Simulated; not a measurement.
# MgAs2C (II-IV-V2 ordering on wurtzite lattice): independent-particle optics, part 2 of 2

Aim: the dielectric function of MgAs2C (II-IV-V2 ordering on wurtzite lattice) in the independent-particle picture, and how it depends on the functional. The runs, in order: optics with PBE on 9×9×2; optics with r2SCAN on 9×9×2.

Plane waves, PAW; no local fields, no excitons. The steps go on from the part before.

## (3) Optics, r2SCAN

input.yaml

```yaml
crystal:
  lattice:
    - [3.0759791328, 0.0, 0.0]
    - [-1.5379895664, 2.6638760705, 0.0]
    - [0.0, 0.0, 8.7288447403]
  atoms:
    - { symbol: Mg, position: [0.3333333333, 0.6666666667, 0.0804416479] }
    - { symbol: C, position: [0.6666666667, 0.3333333333, 0.5154381519] }
    - { symbol: As, position: [0.3333333333, 0.6666666667, 0.4109542444] }
    - { symbol: As, position: [0.6666666667, 0.3333333333, 0.7431659558] }
kpoints:
  mp_grid: { grid: [9, 9, 2] }
hamiltonian:
  xc: r2scan
scf:
  occupations: { method: fermi_dirac, width: 0.02 }
output:
  optics:
    e_range: [0, 12]
    de: 0.05
    sigma: 0.1
    bands: { spectra_wanted_up_to: 12 }
```

The run is started by

```
dft run input.yaml --threads 4 --pin off --max-ram 3686MiB --backend cpu --events-out ev --progress --plain --runs-dir out
```

What it wrote:

```text
Warning: RAYON_NUM_THREADS=4 ignored (pool sized by the plan → 4); use --threads N
Engine: dft, aarch64-unknown-linux-gnu
Pseudopotentials: kind: paw
Pseudopotential: Mg, paw, valence charge 10, recommended cutoff 500 eV (meta_gga), Mg.paw
Pseudopotential: C, paw, valence charge 4, recommended cutoff 500 eV (meta_gga), C.paw
Pseudopotential: As, paw, valence charge 15, recommended cutoff 500 eV (meta_gga), As.paw
Functional definition: r2SCAN
  parameter k0 = 0.174
  parameter k1 = 0.065
  parameter a1 = 4.9479
  exchange = r2scan_x(k0 = k0, k1 = k1, a1 = a1)
  correlation = r2scan_c
Crystal: 4 atoms, lattice volume = 71.524 Å³
Basis set: ecut = 500 eV, 1855 PW (Γ), exchange–correlation on 96×96×256 points (64 copies of the dense FFT grid, shifted against one another)
Bands: 27, of which v1, the nominal top of the filled ones, is band 22 counted from 1 (21 counted from 0)
Symmetry: 6 space group operations
Space group: P3m1 (ITA 156), of the structure as read, at distance tolerance 4.2e-5 Å
k-points: 24 of 162 (time reversal used)
Non-local potential: Mg, projectors of the file, l = 0: 3, l = 1: 2, l = 2: 1
Non-local potential: C, projectors of the file, l = 0: 2, l = 1: 2, l = 2: 1
Non-local potential: As, projectors of the file, l = 0: 2, l = 1: 2, l = 2: 3, l = 3: 1
PAW form: soft (Blöchl's): semilocal exchange-correlation on the pseudo side does not see the compensation charge
PAW frozen core: Mg, regenerated for the run's functional (the file was generated under x = pbe(κ = 0.804, μ = 0.2195149727645171), c = pbe(β = 0.06672455060314922))
PAW frozen core: C, regenerated for the run's functional (the file was generated under x = pbe(κ = 0.804, μ = 0.2195149727645171), c = pbe(β = 0.06672455060314922))
PAW frozen core: As, regenerated for the run's functional (the file was generated under x = pbe(κ = 0.804, μ = 0.2195149727645171), c = pbe(β = 0.06672455060314922))
PAW one-centre angular grid: Mg, 302 points (default); XC on 224 Gauss nodes
PAW one-centre angular grid: C, 302 points (default); XC on 239 of its mesh's 2573 points in the sphere
PAW one-centre angular grid: As, 590 points (default); XC on 160 Gauss nodes
Initial density: superposition of atomic densities (neutral atoms: chi_scale 0, normalization atom), corrected by the library's trained network
Initial wavefunctions: pseudopotential atomic-orbital guess
Functional: x = r2scan, c = r2scan; τ floored in thin density (d = 2e-4 eV/Å³)
SCF iter   1: F=—  HF=-11905.180669 eV  |F-HF|=—  |Δ(HF+E_count)|=         —  Δρ=8.01e-3  dr2=1.24e-1  dr2_τ=8.50e-2  ethr=1.77e-3  ⟨swp⟩=6.2  Hψ=2822  notcnv=0
preconditioner: auto → Resta (q_TF=auto, 2.516 Å⁻¹)  ε∞=4.0  [insulator: Δε(μ)=0.060 eV  Ē_g=10.090 eV  σ=0.020 eV  W_gap=0.62  n_scr=24 (ndim 8)  ℏωp=17.4 eV  f_vac=0.000  D(μ)=1.79/eV (n_scr^D=4)  ε∞_Penn≈4.0]
SCF iter   2: F=—  HF=-11905.205670 eV  |F-HF|=—  |Δ(HF+E_count)|=   2.50e-2  Δρ=3.26e-3  dr2=6.82e-3  dr2_τ=1.05e-3  ethr=2.82e-4  ⟨swp⟩=3.2  Hψ=1439  notcnv=0  defer=18
preconditioner: auto → Kerker (q_TF=auto, 2.516 Å⁻¹)  [metal: Δε(μ)=0.016 eV  Ē_g=10.010 eV  σ=0.020 eV  W_gap=0.19  n_scr=24 (ndim 8)  ℏωp=17.3 eV  f_vac=0.000  D(μ)=2.65/eV (n_scr^D=24)]
SCF iter   3: F=—  HF=-11905.206146 eV  |F-HF|=—  |Δ(HF+E_count)|=   4.77e-4  Δρ=1.86e-3  dr2=2.52e-3  dr2_τ=2.67e-5  ethr=1.55e-5  ⟨swp⟩=3.0  Hψ=1242  notcnv=0  defer=18
SCF iter   4: F=—  HF=-11905.206503 eV  |F-HF|=—  |Δ(HF+E_count)|=   3.56e-4  Δρ=5.36e-4  dr2=7.39e-4  dr2_τ=2.70e-6  ethr=5.74e-6  ⟨swp⟩=2.0  Hψ=875  notcnv=0  defer=18
SCF iter   5: F=—  HF=-11905.206476 eV  |F-HF|=—  |Δ(HF+E_count)|=   2.68e-5  Δρ=2.33e-4  dr2=1.28e-4  dr2_τ=1.93e-6  ethr=1.68e-6  ⟨swp⟩=2.5  Hψ=898  notcnv=0  defer=18
SCF iter   6: F=—  HF=-11905.206481 eV  |F-HF|=—  |Δ(HF+E_count)|=   4.91e-6  Δρ=8.60e-5  dr2=1.80e-5  dr2_τ=1.46e-7  ethr=2.91e-7  ⟨swp⟩=2.6  Hψ=984  notcnv=0  defer=18
SCF iter   7: F=—  HF=-11905.206482 eV  |F-HF|=—  |Δ(HF+E_count)|=   1.18e-6  Δρ=3.62e-5  dr2=2.48e-6  dr2_τ=1.58e-8  ethr=4.10e-8  ⟨swp⟩=2.0  Hψ=1059  notcnv=0  defer=18
SCF iter   8: F=—  HF=-11905.206481 eV  |F-HF|=—  |Δ(HF+E_count)|=   6.87e-7  Δρ=2.08e-5  dr2=6.11e-7  dr2_τ=3.15e-9  ethr=5.64e-9  ⟨swp⟩=2.0  Hψ=1059  notcnv=0  defer=18
SCF iter   9: F=—  HF=-11905.206482 eV  |F-HF|=—  |Δ(HF+E_count)|=   2.39e-7  Δρ=6.36e-6  dr2=7.14e-8  dr2_τ=6.98e-10  ethr=1.39e-9  ⟨swp⟩=2.9  Hψ=1100  notcnv=0  defer=18
SCF iter  10: F=—  HF=-11905.206482 eV  |F-HF|=—  |Δ(HF+E_count)|=   5.68e-9  Δρ=2.09e-6  dr2=5.87e-9  dr2_τ=7.65e-11  ethr=1.62e-10  ⟨swp⟩=2.0  Hψ=1023  notcnv=0  defer=18
SCF iter  11: F=—  HF=-11905.206482 eV  |F-HF|=—  |Δ(HF+E_count)|=  2.26e-10  Δρ=7.27e-7  dr2=8.27e-10  dr2_τ=6.65e-12  ethr=1.33e-11  ⟨swp⟩=2.0  Hψ=960  notcnv=0  defer=18
SCF iter  12: F=—  HF=-11905.206482 eV  |F-HF|=—  |Δ(HF+E_count)|=  2.06e-10  Δρ=2.72e-7  dr2=2.17e-10  dr2_τ=1.75e-12  ethr=1.88e-12  ⟨swp⟩=2.0  Hψ=849  notcnv=0  defer=18
SCF iter  13: F=—  HF=-11905.206482 eV  |F-HF|=—  |Δ(HF+E_count)|=  1.82e-11  Δρ=1.11e-7  dr2=2.40e-11  dr2_τ=1.16e-12  ethr=1.00e-12  ⟨swp⟩=2.0  Hψ=745  notcnv=0  defer=18
SCF iter  14: F=-11905.206482 eV  HF=-11905.206482 eV  |F-HF|=3.64e-12  |Δ(HF+E_count)|=    0.00e0  Δρ=4.04e-8  dr2=3.88e-12  dr2_τ=1.42e-13  ethr=1.00e-12  ⟨swp⟩=6.0  Hψ=1808  notcnv=0
SCF 1 converged in 14 iterations: F = -11905.206482 eV  dr2 = 3.88e-12
NSCF: frozen V_eff on 24 k-points
Optics k sum: 0 of 24 k-points
[...]
output.optics: what the bands over the 45 summed would add to eps1, eps2 and the energy-loss function is held between a lower and an upper bound (7 Lanczos steps). eps1, eps2 and their loss function (loss_summed_bands) are given on every row as the summed bands alone make them. Along an axis, on a row where the two bounds hold the loss function to about 1 % of the greater of itself and 0.5 % of |1/eps|, its cell (loss_completed) is given, with the completed eps1 and eps2 that it is formed of (a cell that is left empty reads nan in the table and null in the record). The two bounds hold it so along every axis on all 240 rows up to 12.000 eV. The run works to bound the rows up to 12.000 eV and no higher ones: a peak of the loss function over that energy may be left empty with no warning. To have the run work for it, set output.optics.bands.spectra_wanted_up_to to a higher energy. perfect_screening_sum, loss_f_sum_n_eff and, beside carriers, perfect_screening_limit are those of loss_summed_bands: over the bounded function the two sums would run over rows that are not all bounded, and lack what the bands left out lay past the top of the energy grid. Bounded is said of the bands left out alone, which are those that the basis at basis.ecutwfc holds: it says nothing of that cutoff, of the k-point mesh, of what the sum inside its cells errs by (eps2_relative_error), of the factors of all_electron_strengths, nor of how far the SCF is converged. The bands left out are taken at the k-points, and what their mean over the points' cells stands off that by is in neither bound: the run's estimate of it, which the test of a row counts in, is 0.04 % of |eps| at the most among the values given; where the mean stood off by over 0.5 % the points' spread read 0.1 to 3 times that
SCF converged after 14 iterations
Free energy (F): -11905.206482 eV
Harris-Foulkes:  -11905.206482 eV  (|F-HF|=3.64e-12)
Internal energy: -11905.203623 eV  (E = F + TS)
E sigma→0 (E₀):  -11905.205052 eV
Entropy (-TS):   -0.002859 eV (-0.715 meV/atom)
Fermi energy:    9.580803 eV
--- Per-component energies (eV) ---
  E_band       = -867.488878
  E_kinetic    = 367.149002
  E_local      = -5634.737313  (includes V_loc(G=0)·N_el)
  E_nonlocal   = -1216.599399
  E_hartree    = 2741.749515
  E_xc         = -221.476848
  E_vxc        = -271.834688  (∫ρ·V_xc dr)
  E_paw        = -4092.368938  (= ΣΔE_a)
  E_vpaw       = 390.141284  (= ΣTr[D̂ρ^β])
  E_aug_tail   = -0.000010  (compensation charges beyond the density's cutoff)
  E_vtau       = 14.893162  (kinetic-family band-sum trace: ∫τ·v_τ [+ j·A + Jᵃ·Aᵃ] dr)
  E_ewald      = -3845.953836
  E_core_change = -2.965797  (= ΣΔE_core)
  E_smearing   = -0.002859  (= −TS)
  E_closure    = -0.000000  (closes the sum)
  Σ components = -11905.206482   (vs F -11905.206482, Δ=0.00e0)
--- Band table (eV; the first three rows and the last of 24) ---
  k-point 0: bands = ["-69.3692", "-34.5157", "-34.4257", "-34.4257", "-28.3834", "-28.3834", "-28.2567", "-28.2567", "-28.2403", "-27.6204", "-27.6186", "-27.6186", "-27.5889", "-27.5889", "-8.9692", "-4.5337", "0.3727", "4.9678", "5.3962", "6.9720", "6.9720", "12.0349", "12.8384", "13.3106", "13.3106", "14.6278", "14.6278"]
  k-point 1: bands = ["-69.3692", "-34.5157", "-34.4257", "-34.4257", "-28.3834", "-28.3834", "-28.2567", "-28.2567", "-28.2403", "-27.6204", "-27.6186", "-27.6186", "-27.5889", "-27.5889", "-8.9682", "-4.5505", "0.6193", "3.4475", "6.9720", "6.9720", "7.7474", "10.1892", "12.4586", "13.3106", "13.3106", "14.6263", "14.6263"]
  k-point 2: bands = ["-69.3688", "-34.5151", "-34.4302", "-34.4268", "-28.3840", "-28.3795", "-28.2586", "-28.2571", "-28.2379", "-27.6201", "-27.6173", "-27.6154", "-27.5903", "-27.5893", "-8.7350", "-4.3098", "0.5626", "5.1300", "5.3755", "5.9207", "6.5979", "11.4741", "12.8028", "13.2146", "13.3692", "14.0101", "14.7021"]
  k-point 23: bands = ["-69.3654", "-34.5102", "-34.4526", "-34.4526", "-28.3737", "-28.3619", "-28.2679", "-28.2677", "-28.2179", "-27.6040", "-27.6039", "-27.6030", "-27.5972", "-27.5971", "-4.4137", "-2.9495", "-0.3806", "1.3261", "4.8698", "4.9714", "5.9639", "7.0371", "10.2482", "10.6090", "11.7093", "13.0610", "14.4483"]
```

Run time: 3.3 min. Hardware: 4 threads of Arm Neoverse V1, shared host; peak memory 0.86 GiB.

optics.tsv begins:

```
# eps2_relative_error = 0.0036
# drude_weight_relative_error = 0.0500
# drude_damping_ev = 0e0
# drude_plasma_energy_squared_ev2(xx yy zz xy xz yz) = 42.111161 42.111161 2.676875 -0.000000 0.000000 -0.000000
# drude_plasma_energy_ev(xx yy zz) = 6.489311 6.489311 1.636116
# f_sum_n_eff(xx yy zz) = 17.148360 17.148360 17.222643 of n_electrons = 44.000000
# n_bands = 45
# n_bands_set_by = photon_energy
# valid_up_to_ev = 19.228151
```

The dielectric function from optics.tsv (yy equals xx), one row in 15 (narrow peaks fall between the rows):

```csv
E (eV),ε₂ xx,ε₂ zz,ε₁ xx,ε₁ zz
0.05,0.00,0.00,-16807.00,-1045.70
0.80,13.76,12.68,-52.77,27.05
1.55,16.00,11.59,-1.61,13.43
2.30,17.27,14.02,-8.10,11.76
3.05,9.39,15.02,-6.59,5.21
3.80,4.25,10.32,-3.51,-1.22
4.55,4.06,11.21,-0.21,-0.88
5.30,5.54,5.39,2.50,-1.22
6.05,7.98,8.36,-0.32,1.72
6.80,5.96,6.34,-2.68,-4.29
7.55,5.04,4.18,-2.69,-1.26
8.30,3.35,3.97,-2.66,-2.48
9.05,2.64,3.01,-2.37,-1.69
9.80,1.97,2.93,-1.96,-1.89
10.55,1.38,2.46,-1.70,-1.75
11.30,1.23,1.67,-1.31,-1.87
```

Tallest peaks of ε₂ (mean of the periodic axes): 37.7 at 0.45 eV, 19.5 at 1.90 eV, 19.2 at 2.05 eV.

## (4) Comparison

```tsv
level	mesh	tallest peak of ε₂	time
PBE	9×9×2	36.5 at 0.45 eV	3.1 min
r2SCAN	9×9×2	37.7 at 0.45 eV	3.3 min
```

## (5) Outcome

What follows sums up all 2 parts.

| quantity | value |
| --- | --- |
| tallest peak of ε₂, PBE | 36.5 at 0.45 eV |
| tallest peak of ε₂, r2SCAN | 37.7 at 0.45 eV |

The bands overlap (by 2.8 to 3.2 eV on the mesh), so no ε∞ is quoted there; free carriers add a Drude term, which without damping shows in ε₁ alone. For such bands the peaks and the Drude weight on a 9×9×2 mesh aren't converged.
